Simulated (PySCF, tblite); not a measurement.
# C₅H₉BrF₂Si: geometry, infrared bands and NMR shifts

Aim: predict the infrared bands and NMR shifts of C₅H₉BrF₂Si (`F[C@@H]1C[C@H](F)C[Si@@H](Br)C1`).

Computed with tblite 0.8.0 and PySCF 2.14.0, with density-fitted response routines of our own, on a single molecule in the gas phase. Atoms are numbered from 0 throughout.

## Step 1: The molecule as given

18 atoms, charge 0, multiplicity 1; geometry from: force field or distance geometry start.

Bonds of the start (Å): F0–C1 1.37, C1–C2 1.53, C2–C3 1.52, C3–F4 1.38, C3–C5 1.52, C5–Si6 1.87, Si6–Br7 2.22, Si6–C8 1.86, C8–C1 1.53, C1–H9 1.09, C2–H10 1.10, C2–H11 1.11, C3–H12 1.09, C5–H13 1.10, C5–H14 1.10, Si6–H15 1.50, C8–H16 1.10, C8–H17 1.10.

## Step 2: Optimising the geometry with GFN2-xTB

The job: settings as JSON, then the geometry in Å.

```
{"job": {"kind": "relax", "xc": "GFN2-xTB", "basis": "xTB"}, "charge": 0, "multiplicity": 1}
F     -1.472400    -0.357300     1.661200
C     -1.443600     0.327200     0.473500
C     -1.196400    -0.673500    -0.657600
C      0.122600    -1.422600    -0.600200
F      0.148500    -2.186000     0.547400
C      1.371900    -0.559300    -0.630300
Si     1.350700     0.798000     0.660500
Br     2.753700     2.411200     0.071300
C     -0.400000     1.437700     0.599800
H     -2.432700     0.774700     0.360400
H     -1.280000    -0.146700    -1.622600
H     -2.017100    -1.414100    -0.624800
H      0.160900    -2.134100    -1.419400
H      2.267500    -1.183700    -0.474300
H      1.459300    -0.094100    -1.618600
H      1.707800     0.291200     2.023600
H     -0.600400     2.035000     1.503000
H     -0.509000     2.102700    -0.264700
```

Run with:

```
OMP_NUM_THREADS=1 python probes_run.py task.json out
```

The driver reads the jobs from task.json and runs them one after another.

The log of the run:

```text
step      E/eV     max force
  0    -833.48956    1.454
  1    -833.54460    0.678
  2    -833.55980    0.252
  3    -833.56712    0.334
  4    -833.58065    0.332
  5    -833.58888    0.223
  6    -833.59390    0.128
  7    -833.59599    0.111
  8    -833.59730    0.124
  9    -833.59846    0.088
 10    -833.59924    0.058
 11    -833.59968    0.041
 12    -833.60004    0.047
 13    -833.60047    0.053
 14    -833.60095    0.053
 15    -833.60141    0.054
 16    -833.60187    0.050
 17    -833.60237    0.060
 18    -833.60291    0.063
 19    -833.60343    0.056
 20    -833.60386    0.062
 21    -833.60427    0.053
 22    -833.60472    0.059
 23    -833.60519    0.060
 24    -833.60561    0.051
 25    -833.60595    0.049
 26    -833.60624    0.042
 27    -833.60654    0.045
 28    -833.60687    0.051
 29    -833.60724    0.066
 30    -833.60763    0.055
 31    -833.60801    0.043
 32    -833.60838    0.051
 33    -833.60871    0.060
 34    -833.60895    0.052
 35    -833.60911    0.027
 36    -833.60924    0.037
 37    -833.60939    0.049
 38    -833.60961    0.060
 39    -833.60987    0.061
 40    -833.61010    0.040
 41    -833.61027    0.032
 42    -833.61043    0.044
 43    -833.61065    0.044
 44    -833.61094    0.052
 45    -833.61126    0.056
 46    -833.61154    0.056
 47    -833.61175    0.047
 48    -833.61187    0.028
 49    -833.61194    0.016
 50    -833.61197    0.018
 51    -833.61200    0.020
 52    -833.61202    0.015
 53    -833.61204    0.010
 54    -833.61206    0.012
 55    -833.61207    0.013
 56    -833.61209    0.011
 57    -833.61211    0.009
```

Hardware: 1 thread of Arm Neoverse N1, shared host.

Step by step: (not every step is listed)

| step | energy from step 0 (eV) | largest force (eV/Å) |
| --- | --- | --- |
| 0 | 0.0000 | 1.4539 |
| 1 | -0.0550 | 0.6781 |
| 2 | -0.0702 | 0.2522 |
| 3 | -0.0776 | 0.3341 |
| 4 | -0.0911 | 0.3319 |
| 5 | -0.0993 | 0.2230 |
| 6 | -0.1043 | 0.1281 |
| 7 | -0.1064 | 0.1110 |
| 8 | -0.1077 | 0.1239 |
| 12 | -0.1105 | 0.0471 |
| 16 | -0.1123 | 0.0496 |
| 20 | -0.1143 | 0.0620 |
| 24 | -0.1160 | 0.0506 |
| 28 | -0.1173 | 0.0511 |
| 32 | -0.1188 | 0.0513 |
| 36 | -0.1197 | 0.0374 |
| 40 | -0.1205 | 0.0397 |
| 44 | -0.1214 | 0.0515 |
| 48 | -0.1223 | 0.0277 |
| 52 | -0.1225 | 0.0153 |
| 53 | -0.1225 | 0.0105 |
| 54 | -0.1225 | 0.0123 |
| 55 | -0.1225 | 0.0126 |
| 56 | -0.1225 | 0.0111 |
| 57 | -0.1226 | 0.0094 |

Distances of close pairs at the start and the end, largest changes first:

| bond | before (Å) | after (Å) | change (Å) |
| --- | --- | --- | --- |
| Si6–H15 | 1.497 | 1.452 | -0.046 |
| Si6–C8 | 1.865 | 1.896 | +0.031 |
| C5–Si6 | 1.873 | 1.896 | +0.023 |
| Si6–Br7 | 2.218 | 2.232 | +0.015 |
| C3–H12 | 1.086 | 1.100 | +0.015 |
| C2–C3 | 1.518 | 1.531 | +0.013 |
| C2–H11 | 1.106 | 1.093 | -0.013 |
| C5–H13 | 1.103 | 1.091 | -0.012 |

The end geometry stands in the next job.

## Step 3: Harmonic vibrations with GFN2-xTB

The job: settings as JSON, then the geometry in Å.

```
{"job": {"kind": "ir", "xc": "GFN2-xTB", "basis": "xTB"}, "charge": 0, "multiplicity": 1}
F     -1.415172    -0.290488     1.717028
C     -1.426547     0.346612     0.490955
C     -1.189939    -0.680346    -0.619615
C      0.149672    -1.421244    -0.593617
F      0.247215    -2.155655     0.572880
C      1.373311    -0.523014    -0.694277
Si     1.318640     0.729368     0.728725
Br     2.819546     2.326367     0.305039
C     -0.412032     1.479073     0.534492
H     -2.446810     0.743533     0.381238
H     -1.282679    -0.173161    -1.581241
H     -1.981857    -1.430282    -0.548568
H      0.147323    -2.165759    -1.403702
H      2.266401    -1.147932    -0.656537
H      1.368454    -0.027510    -1.666830
H      1.619403     0.191021     2.043064
H     -0.667217     2.141659     1.362117
H     -0.496471     2.064075    -0.382809
```

The log of the run:

```text
mode    cm-1     km/mol
  1      62.9     11.05
  2      76.4      1.58
  3     101.2     14.99
  4     129.5      1.59
  5     147.0     11.26
  6     232.9     12.54
  7     289.6      3.38
  8     360.3      3.49
  9     366.4      3.87
 10     398.6     30.44
 11     465.1      6.17
 12     540.2      3.82
 13     582.3     59.91
 14     640.5    151.34
 15     700.0    133.50
 16     750.8     10.95
 17     776.0     11.30
 18     784.9    135.57
 19     798.8     64.56
 20     842.1     11.54
 21     893.7     15.71
 22     910.2      3.11
 23     998.7     15.47
 24    1004.5    127.21
 25    1057.0      2.99
 26    1103.3     41.63
 27    1164.4     32.82
 28    1166.4      0.43
 29    1202.7      0.30
 30    1244.4      3.11
 31    1250.8    147.24
 32    1293.3     33.87
 33    1311.5     18.02
 34    1316.5      0.00
 35    1332.3      8.23
 36    1350.4      1.16
 37    1446.2      1.33
 38    1451.7      4.23
 39    1458.6      9.58
 40    2369.8    205.19
 41    2883.9     56.85
 42    2884.8     57.91
 43    2974.0     11.67
 44    2977.6     21.93
 45    2985.2     24.45
 46    2991.5     31.57
 47    2995.3      8.01
 48    2997.5     27.12
```

Which atoms move in the most intense modes:

| cm⁻¹ | km/mol | atoms |
| --- | --- | --- |
| 582 | 59.9 | H15 80 % |
| 640 | 151.3 | H15 76 % |
| 700 | 133.5 | Si6 30 %, C5 16 %, C8 16 %, H15 11 % |
| 785 | 135.6 | Si6 19 %, C8 16 %, C5 15 %, H16 13 % |
| 799 | 64.6 | C2 22 %, C5 13 %, C8 12 %, H14 10 % |
| 1004 | 127.2 | H17 18 %, H14 18 %, C3 14 %, C1 14 % |
| 1251 | 147.2 | C8 15 %, C5 15 %, H16 11 %, H13 11 % |
| 2370 | 205.2 | H15 97 % |

## Step 4: Shielding tensors: PBE0/pcSseg-1

The job, as its differences from that of step 3:

```diff
@@ -1,2 +1,2 @@
-{"job": {"kind": "ir", "xc": "GFN2-xTB", "basis": "xTB"}, "charge": 0, "multiplicity": 1}
+{"job": {"kind": "nmr", "xc": "PBE0", "basis": "pcSseg-1"}, "charge": 0, "multiplicity": 1}
 F     -1.415172    -0.290488     1.717028
```

Level: GIAO PBE0/pcSseg-1 NMR shielding, non-relativistic, gas phase.

The log of the run:

```text
coarse grid: 72496 points
cycle   1  E = -3258.0835380960  dE = -1.460e-01  |g| = 9.727e-01  |ddm| = 3.905e+00
cycle   2  E = -3258.0363816802  dE =  4.716e-02  |g| = 9.977e-01  |ddm| = 1.294e+00
cycle   3  E = -3258.1781909866  dE = -1.418e-01  |g| = 2.223e-01  |ddm| = 8.740e-01
cycle   4  E = -3258.1844948785  dE = -6.304e-03  |g| = 5.564e-02  |ddm| = 1.624e-01
cycle   5  E = -3258.1850842140  dE = -5.893e-04  |g| = 1.172e-02  |ddm| = 5.316e-02
cycle   6  E = -3258.1851153314  dE = -3.112e-05  |g| = 2.192e-03  |ddm| = 1.269e-02
cycle   7  E = -3258.1851164302  dE = -1.099e-06  |g| = 8.396e-04  |ddm| = 3.479e-03
final grid: 152600 points
cycle   8  E = -3258.1851805696  dE = -1.320e-07  |g| = 1.021e-03  |ddm| = 3.657e-03
cycle   9  E = -3258.1851804259  dE =  1.437e-07  |g| = 1.277e-03  |ddm| = 2.686e-03
cycle  10  E = -3258.1851808348  dE = -4.089e-07  |g| = 6.127e-05  |ddm| = 1.503e-03
cycle  11  E = -3258.1851808355  dE = -7.722e-10  |g| = 9.838e-06  |ddm| = 6.084e-05
converged SCF energy = -3258.1851808355

GIAO shielding tensors (ppm)
atom      isotropic    diamagn.    paramagn.     s11        s22        s33       span
  0 F      366.631     475.954    -109.323    332.277    363.888    403.729     71.452
  1 C       94.368     242.329    -147.961     61.077     78.179    143.848     82.771
  2 C      146.011     251.301    -105.290    134.454    151.108    152.471     18.017
  3 C       94.338     242.326    -147.987     61.020     78.176    143.819     82.799
  4 F      366.649     475.950    -109.301    332.258    363.939    403.751     71.493
  5 C      158.329     253.643     -95.315    138.139    156.196    180.650     42.511
  6 Si     340.255     876.248    -535.994    292.977    344.459    383.328     90.351
  7 Br    2711.968    3123.859    -411.891   2615.773   2654.365   2865.767    249.995
  8 C      158.401     253.642     -95.241    138.217    156.273    180.713     42.496
  9 H       26.209      29.138      -2.929     23.643     24.590     30.395      6.753
 10 H       30.514      31.732      -1.217     27.604     28.257     35.681      8.076
 11 H       29.070      29.672      -0.603     24.875     27.329     35.005     10.130
 12 H       26.208      29.140      -2.932     23.639     24.593     30.392      6.753
 13 H       29.628      29.182       0.446     25.215     28.673     34.996      9.781
 14 H       30.616      30.933      -0.317     26.806     29.820     35.222      8.416
 15 H       25.979      27.290      -1.311     21.223     25.715     30.999      9.776
 16 H       29.634      29.185       0.449     25.219     28.676     35.007      9.788
 17 H       30.624      30.939      -0.314     26.812     29.825     35.236      8.424
```

Wall time 1.9 min (1 thread of Arm Neoverse N1, shared host); peak memory 1 GiB.

Shifts follow as δ = σ(reference) − σ, with reference shieldings (ppm) from runs at the same level and on the same kind of geometry: ¹H TMS 31.72, ¹³C TMS 186.9, ²⁹Si TMS 349.2, ¹⁹F CFCl3 170.9, ⁷⁹Br HBr 2622. The references are single molecules in the gas phase, so shifts against H2O, NH3, PH3, H3PO4 or CFCl3 are not on the usual liquid scales and can be off by tens of ppm. Atoms listed in one row are averaged.

| atoms | environment | σ (ppm) | δ (ppm) | δ scaled to CDCl3 |
| --- | --- | --- | --- | --- |
| C1, C3 | sp3 CH bonded to F | 94.4 | 92.6 | 88.4 |
| C2 | sp3 CH2 in a ring | 146.0 | 40.9 | 38.0 |
| C5, C8 | sp3 CH2 bonded to Si | 158.4 | 28.6 | 26.0 |
| H15 | hydrogen on a silicon bonded to 2 C, Br, in a 6-membered ring | 25.98 | 5.74 | – |
| H9, H12 | hydrogen on an sp3 CH bonded to F | 26.21 | 5.51 | 5.30 |
| H11 | hydrogen on an sp3 CH2 in a ring | 29.07 | 2.65 | 2.60 |
| H13, H16 | hydrogen on an sp3 CH2 bonded to Si | 29.63 | 2.09 | 2.07 |
| H10 | hydrogen on an sp3 CH2 in a ring | 30.51 | 1.20 | 1.24 |
| H14, H17 | hydrogen on an sp3 CH2 bonded to Si | 30.62 | 1.10 | 1.14 |
| F0, F4 | fluorine on an sp3 carbon | 366.6 | -195.7 | – |
| Si6 | silicon bonded to 2 C, Br, H, in a 6-membered ring | 340.3 | 8.9 | – |
| Br7 | bromine bonded to Si | 2712 | -90 | – |

The scaled column applies a straight-line fit of computed shieldings to shifts measured in CDCl3, with any fitted terms for Cl, Br or S neighbours, and one for carbons that bear F (root-mean-square error 0.16 ppm for H, 1.9 ppm for C).

Charges from the same density, by scheme (e):

| atoms | Mulliken | IAO | Hirshfeld | ESP fit |
| --- | --- | --- | --- | --- |
| F0, F4 | -0.32 | -0.33 | -0.11 | -0.28 |
| C1, C3 | 0.12 | 0.19 | 0.07 | 0.53 |
| C2 | -0.21 | -0.30 | -0.09 | -0.43 |
| C5, C8 | -0.51 | -0.57 | -0.17 | -0.48 |
| Si6 | 0.91 | 0.87 | 0.35 | 0.29 |
| Br7 | -0.40 | -0.28 | -0.13 | -0.18 |

Mayer bond orders: F0–C1 0.88, C1–C2 1.01, C2–C3 1.01, C3–F4 0.88, C3–C5 1.02, C5–Si6 0.90, Si6–Br7 0.90, Si6–C8 0.90, C8–C1 1.02.

Ring of atoms C1, C2, C3, C5, Si6, C8: NICS(0) -0.2, NICS(1) -1.1, NICS(1)zz 4.4 ppm (means of both faces).

Orbitals, density, ELF and potential are computed afterwards from the orbital file.

Frontier orbitals at PBE0/pcSseg-1, with the share of their density that lies nearest to each atom:

| orbital | energy (eV) | lies on |
| --- | --- | --- |
| HOMO | -7.97 | Br7 45 %; C5, C8 about 10 % each; Si6 7 % |
| LUMO | 0.20 | Si6 24 %; Br7 16 %; H15 8 % |

ELF in a plane through or near 9 of the atoms.

Ten even steps from ' ' (0.00) to '@' (1.00):
```
                                                        
                                                        
                                                        
                  ..==::    ::%%%%**..                  
                ::@@@@@@--  ##@@@@@@**                  
                ++@@@@@@**..##@@@@@@++                  
                ..%%@@@@**##**++%%**..  ..--==--..      
                  ::**--++%%++..##**::..--**##**==..    
            --####--##%%******%%@@**--++**##%%%%**--    
          ..@@@@@@@@--++**....==..++..%%**--++%%##==    
          ..@@@@@@@@--++**....++..++..%%**--++%%##==    
            --####--##@@******%%@@**--++**##%%%%**--    
                  ::**::++%%==::##**::..--**##**==..    
                ..%%@@@@**##++++%%**..  ..--==--..      
                ==@@@@@@**..##@@@@@@++                  
                ::@@@@@@::  ##@@@@@@**                  
                  ::==..    ::%%%%**..                  
                                                        
                                                        
                                                        
```
The map spans 12.4 Å across and 10.0 Å up, centred on the molecule. Atoms in the plane (x, y in Å): C1 (-0.8, 1.3), C3 (-0.8, -1.3), C5 (0.6, -1.5), C8 (0.6, 1.5), H9 (-1.4, 2.1), H11 (-2.5, 0.0), H12 (-1.4, -2.1), H13 (1.0, -2.4), H16 (1.0, 2.4).

On the surface of density 0.002 e/bohr³ the electrostatic potential runs from -1.26 V near F0 to 1.25 V near H10.

## Step 5: Summary of results

| quantity | value |
| --- | --- |
| strongest single infrared mode (GFN2-xTB) | 2370 cm⁻¹, 205 km/mol |
| zero-point energy (GFN2-xTB) | 83.0 kcal/mol |
| ¹³C shifts against TMS (PBE0/pcSseg-1, means over atoms taken as alike) | 92.6, 40.9, 28.6 ppm |
| ¹H shifts against TMS (PBE0/pcSseg-1, means over atoms taken as alike) | 5.74, 5.51, 2.65, 2.09, 1.20, 1.10 ppm |
| ¹⁹F shifts against CFCl3 (PBE0/pcSseg-1, means over atoms taken as alike) | -195.7 ppm |
| ²⁹Si shifts against TMS (PBE0/pcSseg-1) | 8.9 ppm |
| ⁷⁹Br shifts against HBr (PBE0/pcSseg-1) | -90 ppm |
| surface potential, least and greatest | -1.26 V and 1.25 V |

What this shows: The optimisation took 57 steps and gained 0.123 eV; among the close pairs (by a distance rule), Si6–H15 changed most, from 1.497 to 1.452 Å. No mode is imaginary among the 48: a minimum at this level. The strongest single mode, at 2370 cm⁻¹, moves mainly H15. GFN2-xTB is a fitted tight-binding method: band positions and strengths are rough. Its intensities can rank the bands wrongly. The most deshielded carbon is C1, C3 (mean) (sp3 CH bonded to F), at 92.6 ppm: pulled downfield by the heteroatom. At PBE0/pcSseg-1: The largest span, 250 ppm, is at Br7, where the paramagnetic term is -412 ppm. Spin-orbit coupling is left out, which matters for shieldings and couplings at and beside the heavy atoms.
